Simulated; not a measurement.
C2H3B, SMILES B1C=C1: the interaction energy of a dimer with the counterpoise correction, run with an electronic-structure code, Python API.

`c2h3b_dimer.py`
```python
# -*- coding: utf-8 -*-
import dft as az

SETTINGS = {
    "basis": "def2-SVP",
    "xc": "hf",
}

FIRST = [
    ("B", (-0.8032, 0.0079, -0.1977)),
    ("C", (0.5875, -0.0913, -0.5658)),
    ("C", (0.2186, 0.0487, 0.7823)),
    ("H", (-1.92, 0.1295, -0.5049)),
    ("H", (1.3542, -0.2163, -1.3455)),
    ("H", (0.563, 0.1217, 1.8317)),
]
SECOND = [
    ("B", (-0.2622, 2.431, -3.5191)),
    ("C", (-0.9474, 1.7904, -4.6143)),
    ("C", (-1.2127, 1.4063, -3.2895)),
    ("H", (0.573, 3.1452, -3.1335)),
    ("H", (-1.1318, 1.7052, -5.696)),
    ("H", (-1.7946, 0.7466, -2.6176)),
]

def energy(atoms, ghosts=()):
    molecule = az.Crystal.molecule()
    for symbol, xyz in atoms:
        molecule = molecule.atom(symbol, xyz)
    calc = (
        molecule.calculation()
        .basis(gaussian=SETTINGS["basis"])
        .functional(SETTINGS["xc"])
    )
    deck = calc.input()
    if ghosts:
        deck = deck.set(az.key.basis.gaussian.ghost_atoms, [{"symbol": s, "position_ang": list(xyz)} for s, xyz in ghosts])
    return az.Session.from_dict(deck).plan().execute().report["free_energy_ev"]


def main():
    both = energy(FIRST + SECOND)
    alone = energy(FIRST) + energy(SECOND)
    ghosted = energy(FIRST, SECOND) + energy(SECOND, FIRST)
    print(f"dimer {both:.6f} eV")
    print(f"interaction, uncorrected   {96.485332 * (both - alone):8.3f} kJ/mol")
    print(f"interaction, counterpoise  {96.485332 * (both - ghosted):8.3f} kJ/mol")
    print(f"basis-set superposition    {96.485332 * (alone - ghosted):8.3f} kJ/mol")


if __name__ == "__main__":
    main()
```

How large is the interaction at this pose, and how much of it is basis-set superposition?

Uncorrected it is 6.019 kJ/mol, with the counterpoise correction 6.692 kJ/mol; the difference, 0.67 kJ/mol, is the superposition error. In this basis both values are repulsive.

What the script printed:

Running `python c2h3b_dimer.py` prints:
```text
dimer -5551.911829 eV
interaction, uncorrected      6.019 kJ/mol
interaction, counterpoise     6.692 kJ/mol
basis-set superposition       0.673 kJ/mol
```

Caveats:
- Total energies depend on the basis set; only differences at equal settings carry meaning.
- The dimer is a generated trial pose of unrelaxed monomers, not a minimum, so the figure is no binding energy, and the basis set is small.
- Hartree-Fock leaves correlation out, so bond, atomisation and ionisation energies come out well too low.
- This level lacks the dispersion part of the attraction (electrostatics and induction are there), which can decide the sign where the interaction is weak.
- Hardware and time: 2.8 s on 1 thread of Arm Neoverse V1 (shared host), peak memory 0.24 GiB.

(A comment or docstring line of the script was reworded after the run, the code is as it ran; lines on the test bed's own set-up are left out of the output.)
